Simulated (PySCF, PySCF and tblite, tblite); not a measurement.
# C6H11N: a scan of pyramidal angle, part 3 of 4

PySCF and tblite. Atoms count from 0. The steps go on from the part before.

## (14) Couplings, coordinate held at 44.7: B3LYP/pcJ-1+6-31G*

The job: settings as JSON, then the geometry in Å.

```
{"job": {"kind": "j", "xc": "B3LYP", "basis": {"default": "6-31G*", "H": "pcJ-1", "N": "pcJ-1"}, "nuclei": ["H", "N"], "every": 2, "pop": false}, "charge": 0, "multiplicity": 1}
C      2.643319     0.183156    -0.006304
C      1.340717     0.796002    -0.406690
C      0.145788     0.252640    -0.242490
C     -1.170990     0.871668    -0.627704
C     -2.158401     0.021223     0.166674
N     -1.592154    -1.338037     0.060847
C     -0.173631    -1.075502     0.395857
H      3.185096     0.857274     0.656904
H      3.265626     0.016344    -0.885486
H      2.498794    -0.764761     0.503038
H      1.413259     1.771495    -0.870997
H     -1.230564     1.932418    -0.388695
H     -1.344673     0.740894    -1.698028
H     -2.195871     0.375032     1.207444
H     -3.168595     0.037089    -0.247255
H     -1.939749    -1.790323     0.904804
H     -0.004969    -1.007650     1.481005
H      0.443071    -1.888151     0.003165
```

What it wrote:

```text
coarse grid: 14400 points
cycle   1  E = -289.9692596073  dE =  8.132e-01  |g| = 4.877e-01  |ddm| = 3.514e+00
cycle   2  E = -289.9534145137  dE =  1.585e-02  |g| = 5.598e-01  |ddm| = 1.093e+00
cycle   3  E = -290.0341825462  dE = -8.077e-02  |g| = 6.200e-02  |ddm| = 6.169e-01
cycle   4  E = -290.0347280729  dE = -5.455e-04  |g| = 3.058e-02  |ddm| = 6.682e-02
cycle   5  E = -290.0349155194  dE = -1.874e-04  |g| = 7.307e-03  |ddm| = 2.881e-02
cycle   6  E = -290.0349263764  dE = -1.086e-05  |g| = 2.031e-03  |ddm| = 7.687e-03
cycle   7  E = -290.0349273375  dE = -9.611e-07  |g| = 6.259e-04  |ddm| = 2.255e-03
final grid: 137336 points
cycle   8  E = -289.9936666437  dE = -4.965e-05  |g| = 7.554e-03  |ddm| = 2.706e-02
cycle   9  E = -289.9936570372  dE =  9.607e-06  |g| = 9.739e-03  |ddm| = 1.704e-02
cycle  10  E = -289.9936811332  dE = -2.410e-05  |g| = 1.654e-03  |ddm| = 1.049e-02
cycle  11  E = -289.9936817938  dE = -6.606e-07  |g| = 3.809e-04  |ddm| = 1.740e-03
cycle  12  E = -289.9936818309  dE = -3.705e-08  |g| = 5.540e-05  |ddm| = 3.662e-04
cycle  13  E = -289.9936818314  dE = -5.807e-10  |g| = 2.242e-05  |ddm| = 6.884e-05
converged SCF energy = -289.9936818314

Indirect spin-spin couplings (Hz)
  i      j    bonds     total        FC       PSO       DSO        SD
  5 N   11 H    3     -5.313    -5.377    -0.133     0.197     0.001
  5 N   12 H    3     -0.244    -0.273     0.009    -0.001     0.021
  5 N   13 H    2      0.272     0.211    -0.084     0.095     0.050
  5 N   14 H    2     -6.079    -6.045    -0.086     0.053    -0.000
  5 N   15 H    1    -54.061   -50.730    -2.918    -0.343    -0.071
  5 N   16 H    2     -0.108    -0.129    -0.107     0.087     0.040
  5 N   17 H    2     -6.619    -6.597    -0.068     0.031     0.015
  7 H    8 H    2    -19.529   -19.084     2.250    -2.695         -
  7 H    9 H    2    -13.501   -12.986     2.134    -2.649         -
  7 H   10 H    3      5.062     5.183     0.470    -0.592         -
  7 H   11 H    5      2.098     2.291     0.343    -0.537         -
  7 H   12 H    5      4.582     4.933     0.732    -1.083         -
  7 H   13 H    6     -0.246    -0.086     0.280    -0.440         -
  7 H   15 H    6     -0.272    -0.049     0.678    -0.901         -
  7 H   16 H    5      3.986     4.084     0.065    -0.164         -
  7 H   17 H    5      1.574     1.858     0.592    -0.876         -
  8 H    9 H    2    -13.918   -13.408     2.132    -2.642         -
  8 H   10 H    3      4.161     4.343     0.573    -0.755         -
  8 H   11 H    5      2.439     2.741     0.639    -0.941         -
  8 H   12 H    5      5.965     6.165     0.335    -0.536         -
  8 H   13 H    6     -0.373    -0.086     0.644    -0.931         -
  8 H   14 H    6     -0.401    -0.123     0.675    -0.953         -
  8 H   15 H    6     -0.262    -0.033     0.802    -1.031         -
  8 H   16 H    5      3.857     4.186     0.678    -1.008         -
  8 H   17 H    5      3.105     3.140    -0.073     0.037         -
  9 H   10 H    3     12.765    13.759     1.876    -2.870         -
  9 H   11 H    5     -0.259     0.096     0.684    -1.039         -
  9 H   14 H    6     -0.214     0.052     0.723    -0.989         -
  9 H   16 H    5      0.580     0.149    -1.086     1.517         -
  9 H   17 H    5      0.659    -0.019    -1.665     2.344         -
 10 H   11 H    4     -1.491    -1.771    -0.738     1.018         -
 10 H   12 H    4     -3.583    -3.546    -0.076     0.039         -
 10 H   13 H    5     -0.239     0.029     0.531    -0.799         -
 10 H   14 H    5     -0.204     0.120     0.781    -1.105         -
 10 H   15 H    5      0.402     0.769     1.228    -1.595         -
 10 H   16 H    4     -4.319    -3.735     0.946    -1.530         -
 10 H   17 H    4     -3.260    -2.623     0.988    -1.624         -
 11 H   12 H    2    -16.417   -16.096     1.851    -2.172         -
 11 H   13 H    3      6.006     5.957    -0.094     0.142         -
 11 H   14 H    3      0.144     0.513     0.723    -1.092         -
 11 H   15 H    4      1.303     1.738     1.665    -2.100         -
 11 H   16 H    4     -1.950    -1.575     0.727    -1.103         -
 11 H   17 H    4     -2.348    -1.708     1.398    -2.038         -
 12 H   13 H    3     12.368    13.258     1.774    -2.664         -
 12 H   14 H    3      7.624     7.606    -0.031     0.049         -
 12 H   15 H    4     -0.650    -0.364     2.047    -2.334         -
 12 H   16 H    4     -4.850    -4.242     1.452    -2.060         -
 12 H   17 H    4     -2.125    -1.807     0.640    -0.958         -
 13 H   14 H    2     -8.769    -8.265     1.644    -2.148         -
 13 H   15 H    3      7.199     7.082    -0.494     0.610         -
 13 H   17 H    4     -1.261    -0.728     1.435    -1.968         -
 14 H   15 H    3      0.187     0.432     0.975    -1.219         -
 14 H   16 H    4     -1.444    -0.925     1.383    -1.901         -
 14 H   17 H    4      0.498     0.936     1.578    -2.016         -
 15 H   16 H    3      9.666     9.440    -0.686     0.911         -
 15 H   17 H    3      0.242     0.499     1.228    -1.486         -
 16 H   17 H    2    -15.146   -14.788     1.534    -1.892         -
```

Wall time 30 s (1 thread of Intel Xeon 6975P-C, shared host); peak memory 1.1 GiB.

This run: HOMO -6.13 eV, LUMO 0.57 eV; dipole 1.43 D.

## (15) Couplings, coordinate held at 0.3: B3LYP/pcJ-1+6-31G*

The job: settings as JSON, then the geometry in Å.

```
{"job": {"kind": "j", "xc": "B3LYP", "basis": {"default": "6-31G*", "H": "pcJ-1", "N": "pcJ-1"}, "nuclei": ["H", "N"], "every": 2, "pop": false}, "charge": 0, "multiplicity": 1}
C      2.653100     0.203100    -0.004326
C      1.338309     0.802775    -0.384927
C      0.151931     0.243713    -0.206870
C     -1.163652     0.856440    -0.611342
C     -2.200856     0.082513     0.209717
N     -1.554446    -1.168278     0.467114
C     -0.125334    -1.094516     0.431459
H      3.214162     0.897834     0.620274
H      3.249264     0.008094    -0.896255
H      2.523630    -0.729625     0.536253
H      1.394539     1.776365    -0.855363
H     -1.194495     1.928715    -0.424637
H     -1.326966     0.689195    -1.679010
H     -2.431604     0.633615     1.141740
H     -3.139323    -0.061061    -0.334195
H     -2.049554    -2.012674     0.661205
H      0.327148    -1.138164     1.440083
H      0.305192    -1.916336    -0.159423
```

What it wrote:

```text
coarse grid: 14400 points
cycle   1  E = -289.9657914675  dE =  8.747e-01  |g| = 5.005e-01  |ddm| = 3.572e+00
cycle   2  E = -289.9423795730  dE =  2.341e-02  |g| = 6.038e-01  |ddm| = 1.092e+00
cycle   3  E = -290.0328571861  dE = -9.048e-02  |g| = 5.689e-02  |ddm| = 6.227e-01
cycle   4  E = -290.0332895755  dE = -4.324e-04  |g| = 3.199e-02  |ddm| = 7.407e-02
cycle   5  E = -290.0335046771  dE = -2.151e-04  |g| = 7.665e-03  |ddm| = 3.233e-02
cycle   6  E = -290.0335151196  dE = -1.044e-05  |g| = 4.196e-03  |ddm| = 9.555e-03
cycle   7  E = -290.0335194924  dE = -4.373e-06  |g| = 2.738e-04  |ddm| = 4.018e-03
final grid: 137336 points
cycle   8  E = -289.9922299206  dE = -5.049e-05  |g| = 7.415e-03  |ddm| = 3.012e-02
cycle   9  E = -289.9922223527  dE =  7.568e-06  |g| = 9.286e-03  |ddm| = 1.645e-02
cycle  10  E = -289.9922440648  dE = -2.171e-05  |g| = 1.262e-03  |ddm| = 9.685e-03
cycle  11  E = -289.9922444093  dE = -3.445e-07  |g| = 4.333e-04  |ddm| = 1.466e-03
cycle  12  E = -289.9922444559  dE = -4.665e-08  |g| = 1.044e-04  |ddm| = 4.242e-04
cycle  13  E = -289.9922444581  dE = -2.182e-09  |g| = 3.037e-05  |ddm| = 1.010e-04
cycle  14  E = -289.9922444583  dE = -1.929e-10  |g| = 1.938e-06  |ddm| = 3.061e-05
converged SCF energy = -289.9922444583

Indirect spin-spin couplings (Hz)
  i      j    bonds     total        FC       PSO       DSO        SD
  5 N   11 H    3     -4.875    -4.934    -0.129     0.179     0.010
  5 N   12 H    3      0.076     0.014    -0.003     0.054     0.012
  5 N   13 H    2     -1.123    -1.157    -0.080     0.061     0.054
  5 N   14 H    2     -0.997    -0.940    -0.109     0.059    -0.008
  5 N   15 H    1   -103.413   -99.576    -2.918    -0.431    -0.488
  5 N   16 H    2     -1.508    -1.501    -0.092     0.053     0.032
  5 N   17 H    2     -1.244    -1.219    -0.080     0.048     0.007
  7 H    8 H    2    -19.427   -18.986     2.248    -2.689         -
  7 H    9 H    2    -13.269   -12.744     2.135    -2.660         -
  7 H   10 H    3      5.277     5.384     0.439    -0.546         -
  7 H   11 H    5      1.826     2.018     0.349    -0.542         -
  7 H   12 H    5      4.553     4.900     0.734    -1.080         -
  7 H   13 H    6     -0.212    -0.038     0.334    -0.508         -
  7 H   14 H    6     -0.257     0.034     0.694    -0.985         -
  7 H   15 H    6     -0.313    -0.088     0.868    -1.093         -
  7 H   16 H    5      3.077     3.160     0.053    -0.135         -
  7 H   17 H    5      2.277     2.600     0.697    -1.020         -
  8 H    9 H    2    -14.155   -13.657     2.127    -2.624         -
  8 H   10 H    3      3.985     4.183     0.597    -0.795         -
  8 H   11 H    5      2.369     2.665     0.626    -0.922         -
  8 H   12 H    5      6.442     6.633     0.314    -0.505         -
  8 H   13 H    6     -0.336    -0.051     0.649    -0.933         -
  8 H   14 H    6     -0.413    -0.147     0.636    -0.902         -
  8 H   15 H    6     -0.324    -0.118     0.795    -1.000         -
  8 H   16 H    5      2.607     2.880     0.584    -0.858         -
  8 H   17 H    5      3.855     3.885    -0.077     0.047         -
  9 H   10 H    3     12.680    13.671     1.873    -2.864         -
  9 H   11 H    5     -0.270     0.086     0.689    -1.044         -
  9 H   13 H    6     -0.167    -0.003     0.398    -0.562         -
  9 H   14 H    6     -0.224     0.033     0.702    -0.960         -
  9 H   16 H    5      0.499    -0.170    -1.620     2.290         -
  9 H   17 H    5      0.759     0.267    -1.181     1.674         -
 10 H   11 H    4     -1.332    -1.661    -0.844     1.172         -
 10 H   12 H    4     -3.749    -3.716    -0.064     0.030         -
 10 H   13 H    5     -0.207     0.033     0.495    -0.735         -
 10 H   14 H    5     -0.182     0.136     0.776    -1.094         -
 10 H   15 H    5      0.661     0.992     1.344    -1.675         -
 10 H   16 H    4     -3.731    -3.118     0.964    -1.577         -
 10 H   17 H    4     -3.932    -3.328     0.976    -1.579         -
 11 H   12 H    2    -16.447   -16.148     1.818    -2.116         -
 11 H   13 H    3      7.117     6.983    -0.231     0.365         -
 11 H   14 H    3      0.269     0.732     0.908    -1.372         -
 11 H   15 H    4      0.462     0.858     2.050    -2.445         -
 11 H   16 H    4     -1.822    -1.391     0.895    -1.326         -
 11 H   17 H    4     -2.861    -2.240     1.372    -1.992         -
 12 H   13 H    3      9.945    10.750     1.673    -2.478         -
 12 H   14 H    3     10.438    10.328    -0.217     0.326         -
 12 H   15 H    4     -0.389    -0.160     1.531    -1.760         -
 12 H   16 H    4     -3.914    -3.322     1.421    -2.013         -
 12 H   17 H    4     -2.932    -2.730     0.317    -0.520         -
 13 H   14 H    2     -7.858    -7.398     1.620    -2.080         -
 13 H   15 H    3     -1.850    -1.628     1.803    -2.025         -
 13 H   16 H    4      1.296     1.404     0.223    -0.331         -
 13 H   17 H    4      0.505     1.015     1.592    -2.102         -
 14 H   15 H    3      2.937     2.937     0.706    -0.706         -
 14 H   16 H    4     -0.451     0.042     1.567    -2.060         -
 14 H   17 H    4     -1.229    -0.870     1.207    -1.567         -
 15 H   16 H    3     -1.676    -1.546     1.465    -1.596         -
 15 H   17 H    3      1.423     1.440     0.841    -0.858         -
 16 H   17 H    2    -13.754   -13.439     1.484    -1.799         -
```

Run time: 31 s. Hardware: 1 thread of Intel Xeon 6975P-C, shared host; peak memory 1.1 GiB.

This run: HOMO -5.23 eV, LUMO 0.72 eV; dipole 0.39 D.

## (16) Couplings, coordinate held at -45.6: B3LYP/pcJ-1+6-31G*

The job: settings as JSON, then the geometry in Å.

```
{"job": {"kind": "j", "xc": "B3LYP", "basis": {"default": "6-31G*", "H": "pcJ-1", "N": "pcJ-1"}, "nuclei": ["H", "N"], "every": 2, "pop": false}, "charge": 0, "multiplicity": 1}
C      2.638107     0.144660    -0.066082
C      1.321482     0.724656    -0.469817
C      0.130567     0.237221    -0.162376
C     -1.196641     0.827630    -0.561455
C     -2.179025     0.036073     0.308158
N     -1.604566    -1.309497     0.473052
C     -0.172245    -0.999625     0.651336
H      3.195685     0.867930     0.529591
H      3.234783    -0.081707    -0.950243
H      2.514114    -0.762926     0.517549
H      1.380151     1.629341    -1.063110
H     -1.249291     1.901285    -0.386535
H     -1.389798     0.646179    -1.623609
H     -2.253756     0.493578     1.299757
H     -3.180449    -0.031418    -0.118104
H     -1.613320    -1.643214    -0.493423
H      0.001530    -0.795825     1.715420
H      0.434875    -1.861529     0.370091
```

What it wrote:

```text
coarse grid: 14400 points
cycle   1  E = -289.9743464506  dE =  8.090e-01  |g| = 4.768e-01  |ddm| = 3.511e+00
cycle   2  E = -289.9666619073  dE =  7.685e-03  |g| = 5.197e-01  |ddm| = 1.032e+00
cycle   3  E = -290.0365119414  dE = -6.985e-02  |g| = 6.110e-02  |ddm| = 5.588e-01
cycle   4  E = -290.0370561133  dE = -5.442e-04  |g| = 3.110e-02  |ddm| = 6.545e-02
cycle   5  E = -290.0372544053  dE = -1.983e-04  |g| = 9.742e-03  |ddm| = 3.471e-02
cycle   6  E = -290.0372731973  dE = -1.879e-05  |g| = 3.714e-03  |ddm| = 1.176e-02
cycle   7  E = -290.0372766120  dE = -3.415e-06  |g| = 2.889e-04  |ddm| = 3.576e-03
final grid: 137336 points
cycle   8  E = -289.9960607232  dE = -5.265e-05  |g| = 7.180e-03  |ddm| = 2.847e-02
cycle   9  E = -289.9960561995  dE =  4.524e-06  |g| = 8.313e-03  |ddm| = 1.479e-02
cycle  10  E = -289.9960742715  dE = -1.807e-05  |g| = 6.967e-04  |ddm| = 8.350e-03
cycle  11  E = -289.9960743288  dE = -5.731e-08  |g| = 4.665e-04  |ddm| = 9.964e-04
cycle  12  E = -289.9960743810  dE = -5.223e-08  |g| = 8.218e-05  |ddm| = 4.303e-04
cycle  13  E = -289.9960743825  dE = -1.443e-09  |g| = 3.366e-05  |ddm| = 9.619e-05
cycle  14  E = -289.9960743827  dE = -2.342e-10  |g| = 4.515e-06  |ddm| = 2.833e-05
converged SCF energy = -289.9960743827

Indirect spin-spin couplings (Hz)
  i      j    bonds     total        FC       PSO       DSO        SD
  5 N   11 H    3     -0.806    -0.954    -0.060     0.199     0.009
  5 N   12 H    3      0.294     0.217    -0.021     0.068     0.030
  5 N   13 H    2     -3.760    -3.717    -0.080     0.035     0.001
  5 N   14 H    2     -2.680    -2.655    -0.098     0.066     0.007
  5 N   15 H    1    -52.779   -49.320    -3.027    -0.376    -0.056
  5 N   16 H    2     -4.535    -4.500    -0.072     0.026     0.011
  5 N   17 H    2     -1.925    -1.886    -0.112     0.053     0.020
  7 H    8 H    2    -19.637   -19.195     2.245    -2.687         -
  7 H    9 H    2    -13.896   -13.389     2.129    -2.635         -
  7 H   10 H    3      4.535     4.690     0.525    -0.680         -
  7 H   11 H    5      2.697     2.889     0.331    -0.522         -
  7 H   12 H    5      5.060     5.407     0.720    -1.067         -
  7 H   13 H    6     -0.263    -0.096     0.309    -0.476         -
  7 H   15 H    6     -0.381    -0.080     0.709    -1.009         -
  7 H   16 H    5      4.341     4.429     0.041    -0.129         -
  7 H   17 H    5      1.729     1.992     0.542    -0.805         -
  8 H    9 H    2    -13.390   -12.866     2.141    -2.665         -
  8 H   10 H    3      4.703     4.846     0.504    -0.647         -
  8 H   11 H    5      2.544     2.848     0.643    -0.946         -
  8 H   12 H    5      5.382     5.580     0.333    -0.531         -
  8 H   13 H    6     -0.366    -0.076     0.653    -0.944         -
  8 H   14 H    6     -0.408    -0.134     0.659    -0.933         -
  8 H   15 H    6     -0.249    -0.070     0.251    -0.429         -
  8 H   16 H    5      3.435     3.780     0.715    -1.060         -
  8 H   17 H    5      2.811     2.876     0.000    -0.065         -
  9 H   10 H    3     12.908    13.903     1.874    -2.870         -
  9 H   11 H    5     -0.222     0.134     0.685    -1.041         -
  9 H   14 H    6     -0.211     0.052     0.715    -0.978         -
  9 H   16 H    5      0.592     0.231    -0.921     1.283         -
  9 H   17 H    5      0.566    -0.155    -1.785     2.506         -
 10 H   11 H    4     -1.699    -1.945    -0.663     0.909         -
 10 H   12 H    4     -3.464    -3.476    -0.196     0.208         -
 10 H   13 H    5     -0.228     0.056     0.583    -0.867         -
 10 H   15 H    5     -0.301     0.051     0.598    -0.950         -
 10 H   16 H    4     -4.147    -3.565     0.960    -1.542         -
 10 H   17 H    4     -3.110    -2.474     0.988    -1.624         -
 11 H   12 H    2    -17.347   -17.078     1.821    -2.090         -
 11 H   13 H    3      6.996     6.924    -0.132     0.204         -
 11 H   14 H    3      0.204     0.610     0.792    -1.197         -
 11 H   15 H    4     -1.099    -0.502     1.349    -1.945         -
 11 H   16 H    4     -2.410    -2.065     0.652    -0.997         -
 11 H   17 H    4     -2.475    -1.831     1.394    -2.038         -
 12 H   13 H    3     11.611    12.497     1.728    -2.614         -
 12 H   14 H    3      8.281     8.247    -0.055     0.089         -
 12 H   16 H    4     -4.839    -4.229     1.447    -2.058         -
 12 H   17 H    4     -1.931    -1.576     0.722    -1.076         -
 13 H   14 H    2    -12.993   -12.483     1.648    -2.158         -
 13 H   15 H    3     14.781    15.361     2.897    -3.477         -
 13 H   17 H    4     -0.867    -0.339     1.455    -1.983         -
 14 H   15 H    3      4.733     4.712     0.019     0.003         -
 14 H   16 H    4     -0.902    -0.385     1.423    -1.939         -
 14 H   17 H    4      1.193     1.630     1.562    -1.999         -
 15 H   16 H    3     13.946    14.470     2.826    -3.349         -
 15 H   17 H    3      6.624     6.501    -0.306     0.429         -
 16 H   17 H    2    -17.652   -17.292     1.527    -1.887         -
```

Run time: 31 s. Hardware: 1 thread of Intel Xeon 6975P-C, shared host; peak memory 1 GiB.

Key values: HOMO -6.30 eV, LUMO 0.57 eV; dipole 1.57 D.

[end of part 3 of 4]
